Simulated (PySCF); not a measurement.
# C2H9B2P: NMR shifts at several levels of theory, part 2 of 2

PySCF 2.14.0. Atoms count from 0. The steps go on from the part before.

### Step 8. Shielding tensors: PBE0/aug-cc-pVDZ

Job settings and geometry (Å):

```
{"job": {"kind": "nmr", "xc": "PBE0", "basis": "aug-cc-pVDZ", "pop": true}, "charge": 0, "multiplicity": 1}
B      2.464238    -1.322553     0.236265
P      1.408333     0.138550     0.455902
B     -0.378916     0.326045    -0.072188
C     -1.122510    -0.933501    -0.636707
C     -1.079678     1.726206     0.084054
H      1.957184    -2.320375    -0.210980
H      3.626553    -1.273460     0.549121
H      2.033141     1.309272     0.936609
H     -1.551170    -0.691911    -1.625058
H     -0.522246    -1.848942    -0.726152
H     -1.989442    -1.146657     0.014894
H     -0.546076     2.497721    -0.497266
H     -1.045708     2.068585     1.132686
H     -2.131072     1.720431    -0.240353
```

Method: GIAO PBE0/aug-cc-pVDZ NMR shielding, non-relativistic, gas phase.

The log of the run:

```text
coarse grid: 11552 points
cycle   1  E = -472.3295448117  dE =  1.783e-01  |g| = 4.049e-01  |ddm| = 8.698e+00
cycle   2  E = -472.3229520301  dE =  6.593e-03  |g| = 4.363e-01  |ddm| = 2.043e+00
cycle   3  E = -472.3771257880  dE = -5.417e-02  |g| = 3.243e-02  |ddm| = 8.995e-01
cycle   4  E = -472.3773812490  dE = -2.555e-04  |g| = 1.946e-02  |ddm| = 1.289e-01
cycle   5  E = -472.3775109983  dE = -1.297e-04  |g| = 4.500e-03  |ddm| = 5.564e-02
cycle   6  E = -472.3775177295  dE = -6.731e-06  |g| = 1.219e-03  |ddm| = 1.233e-02
final grid: 105112 points
cycle   7  E = -472.3904303787  dE = -2.154e-05  |g| = 7.923e-03  |ddm| = 1.728e-01
cycle   8  E = -472.3904229197  dE =  7.459e-06  |g| = 9.336e-03  |ddm| = 4.163e-02
cycle   9  E = -472.3904492450  dE = -2.633e-05  |g| = 5.020e-04  |ddm| = 2.115e-02
cycle  10  E = -472.3904493321  dE = -8.713e-08  |g| = 1.859e-04  |ddm| = 1.416e-03
cycle  11  E = -472.3904493433  dE = -1.117e-08  |g| = 5.418e-05  |ddm| = 5.782e-04
cycle  12  E = -472.3904493444  dE = -1.060e-09  |g| = 1.530e-05  |ddm| = 2.029e-04
cycle  13  E = -472.3904493444  dE = -7.867e-11  |g| = 3.301e-06  |ddm| = 4.024e-05
converged SCF energy = -472.3904493444

GIAO shielding tensors (ppm)
atom      isotropic    diamagn.    paramagn.     s11        s22        s33       span
  0 B       53.282     241.822    -188.540    -21.541     31.099    150.288    171.829
  1 P      391.585     954.160    -562.575    202.272    462.561    509.922    307.651
  2 B       36.204     193.799    -157.595    -16.757     -0.188    125.557    142.314
  3 C      183.265     181.699       1.566    162.424    191.840    195.532     33.108
  4 C      184.107     182.713       1.394    166.876    189.299    196.146     29.271
  5 H       23.820      33.378      -9.558     17.525     25.997     27.939     10.415
  6 H       24.043      26.741      -2.698     18.251     26.532     27.346      9.096
  7 H       25.745      29.949      -4.204     22.354     25.368     29.513      7.159
  8 H       30.361      23.520       6.841     26.711     28.740     35.633      8.922
  9 H       29.431      28.278       1.154     24.998     29.341     33.955      8.958
 10 H       30.416      22.346       8.069     26.832     28.651     35.764      8.931
 11 H       30.243      22.273       7.970     26.223     29.291     35.216      8.993
 12 H       30.222      22.225       7.997     26.214     29.278     35.175      8.960
 13 H       30.215      29.340       0.876     26.473     29.310     34.863      8.391
```

Run time: 22 s. Hardware: 1 thread of Arm Neoverse V1, shared host; peak memory 0.9 GiB.

This run: δ C3 11.4, B2 74.0, B0 56.9, P1 -19.5, H5 7.46, H7 5.65 ppm (means over like atoms).

### Step 9. Shielding tensors: PBE0/IGLO-III

The job, as its differences from that of step 8:

```diff
@@ -1,2 +1,2 @@
-{"job": {"kind": "nmr", "xc": "PBE0", "basis": "aug-cc-pVDZ", "pop": true}, "charge": 0, "multiplicity": 1}
+{"job": {"kind": "nmr", "xc": "PBE0", "basis": "IGLO-III", "pop": true}, "charge": 0, "multiplicity": 1}
 B      2.464238    -1.322553     0.236265
```

Method: GIAO PBE0/IGLO-III NMR shielding, non-relativistic, gas phase.

The log of the run:

```text
coarse grid: 11552 points
cycle   1  E = -472.3849013463  dE =  1.200e-01  |g| = 4.490e-01  |ddm| = 2.316e+00
cycle   2  E = -472.3767550424  dE =  8.146e-03  |g| = 4.712e-01  |ddm| = 5.937e-01
cycle   3  E = -472.4360186104  dE = -5.926e-02  |g| = 4.131e-02  |ddm| = 3.020e-01
cycle   4  E = -472.4363745774  dE = -3.560e-04  |g| = 2.497e-02  |ddm| = 5.417e-02
cycle   5  E = -472.4365660122  dE = -1.914e-04  |g| = 4.509e-03  |ddm| = 2.163e-02
cycle   6  E = -472.4365699139  dE = -3.902e-06  |g| = 2.648e-03  |ddm| = 5.232e-03
final grid: 105112 points
cycle   7  E = -472.4382475312  dE = -7.212e-05  |g| = 9.599e-03  |ddm| = 4.874e-02
cycle   8  E = -472.4382335798  dE =  1.395e-05  |g| = 1.145e-02  |ddm| = 1.425e-02
cycle   9  E = -472.4382696045  dE = -3.602e-05  |g| = 1.098e-03  |ddm| = 8.537e-03
cycle  10  E = -472.4382699652  dE = -3.607e-07  |g| = 4.167e-04  |ddm| = 1.049e-03
cycle  11  E = -472.4382700185  dE = -5.331e-08  |g| = 8.276e-05  |ddm| = 3.231e-04
cycle  12  E = -472.4382700206  dE = -2.048e-09  |g| = 2.170e-05  |ddm| = 8.497e-05
cycle  13  E = -472.4382700207  dE = -1.235e-10  |g| = 4.348e-06  |ddm| = 1.576e-05
converged SCF energy = -472.4382700207

GIAO shielding tensors (ppm)
atom      isotropic    diamagn.    paramagn.     s11        s22        s33       span
  0 B       37.963     196.672    -158.709    -43.361     13.325    143.924    187.285
  1 P      315.564     974.087    -658.523    121.833    375.621    449.239    327.406
  2 B       18.839     192.489    -173.650    -38.704    -21.268    116.489    155.193
  3 C      171.125     250.947     -79.822    148.576    180.003    184.796     36.220
  4 C      171.942     249.674     -77.732    152.854    177.839    185.132     32.278
  5 H       24.036      31.177      -7.141     17.723     26.115     28.269     10.545
  6 H       24.218      29.044      -4.825     18.456     26.588     27.611      9.155
  7 H       25.758      31.376      -5.617     22.270     25.448     29.556      7.286
  8 H       30.435      29.831       0.605     26.708     28.773     35.825      9.117
  9 H       29.470      31.992      -2.523     24.870     29.397     34.142      9.271
 10 H       30.493      29.858       0.634     26.842     28.673     35.964      9.122
 11 H       30.292      29.499       0.793     26.194     29.262     35.419      9.224
 12 H       30.277      29.583       0.694     26.196     29.260     35.375      9.179
 13 H       30.274      29.266       1.008     26.420     29.422     34.980      8.560
```

Wall time 32 s (1 thread of Arm Neoverse V1, shared host); peak memory 1 GiB.

Key values: δ C3 12.2, B2 81.1, B0 62.0, P1 -8.8, H5 7.25, H7 5.62 ppm (means over like atoms).

### Step 10. NMR shieldings: PBE0/pcSseg-0

The job, as its differences from that of step 9:

```diff
@@ -1,2 +1,2 @@
-{"job": {"kind": "nmr", "xc": "PBE0", "basis": "IGLO-III", "pop": true}, "charge": 0, "multiplicity": 1}
+{"job": {"kind": "nmr", "xc": "PBE0", "basis": "pcSseg-0", "pop": true}, "charge": 0, "multiplicity": 1}
 B      2.464238    -1.322553     0.236265
```

Level: GIAO PBE0/pcSseg-0 NMR shielding, non-relativistic, gas phase.

The log of the run:

```text
coarse grid: 11552 points
cycle   1  E = -471.6456132611  dE =  7.405e-02  |g| = 3.292e-01  |ddm| = 3.382e+00
cycle   2  E = -471.6453724569  dE =  2.408e-04  |g| = 3.374e-01  |ddm| = 7.783e-01
cycle   3  E = -471.6760834620  dE = -3.071e-02  |g| = 2.116e-02  |ddm| = 4.073e-01
cycle   4  E = -471.6761900582  dE = -1.066e-04  |g| = 1.210e-02  |ddm| = 6.120e-02
cycle   5  E = -471.6762412028  dE = -5.114e-05  |g| = 1.842e-03  |ddm| = 2.206e-02
cycle   6  E = -471.6762422366  dE = -1.034e-06  |g| = 6.896e-04  |ddm| = 3.826e-03
final grid: 105112 points
cycle   7  E = -471.6989585591  dE = -1.158e-05  |g| = 5.459e-03  |ddm| = 2.560e-02
cycle   8  E = -471.6989561495  dE =  2.410e-06  |g| = 6.202e-03  |ddm| = 1.388e-02
cycle   9  E = -471.6989671824  dE = -1.103e-05  |g| = 1.706e-04  |ddm| = 7.795e-03
cycle  10  E = -471.6989671923  dE = -9.925e-09  |g| = 1.021e-04  |ddm| = 5.315e-04
cycle  11  E = -471.6989671958  dE = -3.497e-09  |g| = 2.093e-05  |ddm| = 1.661e-04
cycle  12  E = -471.6989671959  dE = -1.630e-10  |g| = 5.482e-06  |ddm| = 5.509e-05
converged SCF energy = -471.6989671959

GIAO shielding tensors (ppm)
atom      isotropic    diamagn.    paramagn.     s11        s22        s33       span
  0 B       38.777     197.076    -158.299    -42.136     10.932    147.534    189.671
  1 P      374.931     968.851    -593.920    143.160    488.489    493.144    349.984
  2 B       23.356     184.057    -160.700    -35.238    -17.838    123.145    158.383
  3 C      176.391     257.051     -80.660    153.453    187.469    188.252     34.799
  4 C      177.473     257.345     -79.872    158.436    182.159    191.823     33.387
  5 H       24.706      29.224      -4.519     18.237     26.951     28.929     10.691
  6 H       24.738      28.425      -3.687     19.070     27.345     27.800      8.731
  7 H       27.686      31.735      -4.049     24.445     25.975     32.637      8.191
  8 H       31.617      30.865       0.752     27.845     29.897     37.108      9.263
  9 H       30.770      32.207      -1.438     25.977     30.952     35.381      9.404
 10 H       31.628      30.832       0.795     27.913     29.713     37.257      9.345
 11 H       31.484      30.818       0.666     27.272     30.348     36.831      9.558
 12 H       31.439      30.872       0.567     27.211     30.321     36.784      9.572
 13 H       31.525      31.171       0.354     27.811     30.596     36.167      8.355
```

It took 5.1 s on 1 thread of Arm Neoverse V1, shared host; peak memory 0.44 GiB.

Key values: δ C3 16.6, B2 81.5, B0 66.1, P1 -93.5, H5 8.11, H7 5.15 ppm (means over like atoms).

### Step 11. NMR shieldings: PBE0/pcSseg-2

The job, as its differences from that of step 10:

```diff
@@ -1,2 +1,2 @@
-{"job": {"kind": "nmr", "xc": "PBE0", "basis": "pcSseg-0", "pop": true}, "charge": 0, "multiplicity": 1}
+{"job": {"kind": "nmr", "xc": "PBE0", "basis": "pcSseg-2", "pop": true}, "charge": 0, "multiplicity": 1}
 B      2.464238    -1.322553     0.236265
```

With the program's defaults for keys left out, this is: GIAO PBE0/pcSseg-2 NMR shielding, non-relativistic, gas phase.

The log of the run:

```text
coarse grid: 11552 points
cycle   1  E = -472.3803511065  dE =  1.369e-01  |g| = 4.364e-01  |ddm| = 2.366e+00
cycle   2  E = -472.3725000351  dE =  7.851e-03  |g| = 4.675e-01  |ddm| = 6.575e-01
cycle   3  E = -472.4321160156  dE = -5.962e-02  |g| = 3.661e-02  |ddm| = 3.570e-01
cycle   4  E = -472.4324019249  dE = -2.859e-04  |g| = 2.333e-02  |ddm| = 5.682e-02
cycle   5  E = -472.4325671578  dE = -1.652e-04  |g| = 4.417e-03  |ddm| = 2.340e-02
cycle   6  E = -472.4325715404  dE = -4.383e-06  |g| = 2.381e-03  |ddm| = 6.202e-03
final grid: 105112 points
cycle   7  E = -472.4413865020  dE = -8.292e-05  |g| = 8.502e-03  |ddm| = 3.576e-02
cycle   8  E = -472.4413748810  dE =  1.162e-05  |g| = 1.055e-02  |ddm| = 1.423e-02
cycle   9  E = -472.4414067317  dE = -3.185e-05  |g| = 8.351e-04  |ddm| = 8.663e-03
cycle  10  E = -472.4414069268  dE = -1.951e-07  |g| = 3.319e-04  |ddm| = 1.019e-03
cycle  11  E = -472.4414069614  dE = -3.466e-08  |g| = 7.443e-05  |ddm| = 3.353e-04
cycle  12  E = -472.4414069632  dE = -1.790e-09  |g| = 1.497e-05  |ddm| = 9.147e-05
cycle  13  E = -472.4414069633  dE = -5.787e-11  |g| = 3.844e-06  |ddm| = 1.366e-05
converged SCF energy = -472.4414069633

GIAO shielding tensors (ppm)
atom      isotropic    diamagn.    paramagn.     s11        s22        s33       span
  0 B       37.005     195.567    -158.562    -45.231     11.978    144.267    189.497
  1 P      307.638     973.556    -665.917    107.002    371.901    444.012    337.011
  2 B       18.089     196.267    -178.179    -40.036    -22.562    116.864    156.900
  3 C      171.067     245.389     -74.322    148.478    179.920    184.802     36.324
  4 C      171.950     244.970     -73.021    152.936    177.821    185.091     32.154
  5 H       23.942      31.231      -7.289     17.477     25.958     28.393     10.916
  6 H       24.102      29.145      -5.043     18.243     26.425     27.636      9.393
  7 H       25.730      31.040      -5.311     22.271     25.219     29.700      7.429
  8 H       30.300      29.793       0.507     26.530     28.616     35.754      9.224
  9 H       29.299      31.789      -2.490     24.640     29.184     34.073      9.433
 10 H       30.356      29.854       0.502     26.654     28.521     35.892      9.237
 11 H       30.149      29.527       0.622     26.018     29.075     35.355      9.337
 12 H       30.132      29.644       0.488     26.016     29.071     35.309      9.293
 13 H       30.130      29.432       0.698     26.234     29.224     34.932      8.698
```

It took 46 s on 1 thread of Arm Neoverse V1, shared host; peak memory 1.3 GiB.

This run: δ C3 12.6, B2 81.0, B0 62.1, P1 -11.1, H5 7.22, H7 5.52 ppm (means over like atoms).

### Step 12. Side by side: NMR shifts

Shifts (ppm), means over like atoms, with basis size and wall time:

```
               run    C3    H5    H7    H8    B2    B0     P1  functions   time
       PBE0/6-31G*  12.1  7.41  5.21  1.18  70.8  55.4    6.9         92  7.3 s
PBE0/6-311+G(2d,p)  12.0  7.29  5.64  1.15  76.0  57.4   -8.3        197   20 s
     PBE0/def2-SVP  11.4  7.36  5.31  1.16  74.3  56.9   -7.0        119    9 s
    PBE0/def2-TZVP  12.0  7.34  5.63  1.16  77.7  59.1   -9.5        215   23 s
      PBE0/cc-pVDZ  12.5  7.40  5.41  1.16  75.0  57.9    0.8        119  9.7 s
      PBE0/cc-pVTZ  12.5  7.24  5.57  1.19  76.6  58.5  -11.2        280   35 s
  PBE0/aug-cc-pVDZ  11.4  7.46  5.65  1.25  74.0  56.9  -19.5        200   22 s
     PBE0/IGLO-III  12.2  7.25  5.62  1.17  81.1  62.0   -8.8        274   32 s
     PBE0/pcSseg-0  16.6  8.11  5.15  1.42  81.5  66.1  -93.5         67  5.1 s
     PBE0/pcSseg-2  12.6  7.22  5.52  1.18  81.0  62.1  -11.1        313   46 s
```

### Step 13. Summary of results

The summary covers parts 1 to 2.

| quantity | value |
| --- | --- |
| 13C shifts against TMS (PBE0/6-31G*, means over atoms taken as alike) | 12.1 ppm |
| 1H shifts against TMS (PBE0/6-31G*, means over atoms taken as alike) | 7.41, 5.21, 1.18 ppm |
| 11B shifts against BF3·OEt2 (PBE0/6-31G*) | 70.8, 55.4 ppm |
| 31P shifts against H3PO4 (PBE0/6-31G*) | 6.9 ppm |
| range of the shift of P1 | -93.5 to 6.9 ppm |

What this shows: Single values in the summary come from the first run of each kind that ended normally (PBE0/6-31G*), which need not be the best level. At PBE0/6-31G*: The widest tensor belongs to P1: span 298 ppm, with a paramagnetic part of -605 ppm. In ppm, P1 moves most: its shift spreads over 100.4 ppm, from -93.5 (PBE0/pcSseg-0) to 6.9 (PBE0/6-31G*). Most of that comes from the computed reference, not from the atom's own shielding.
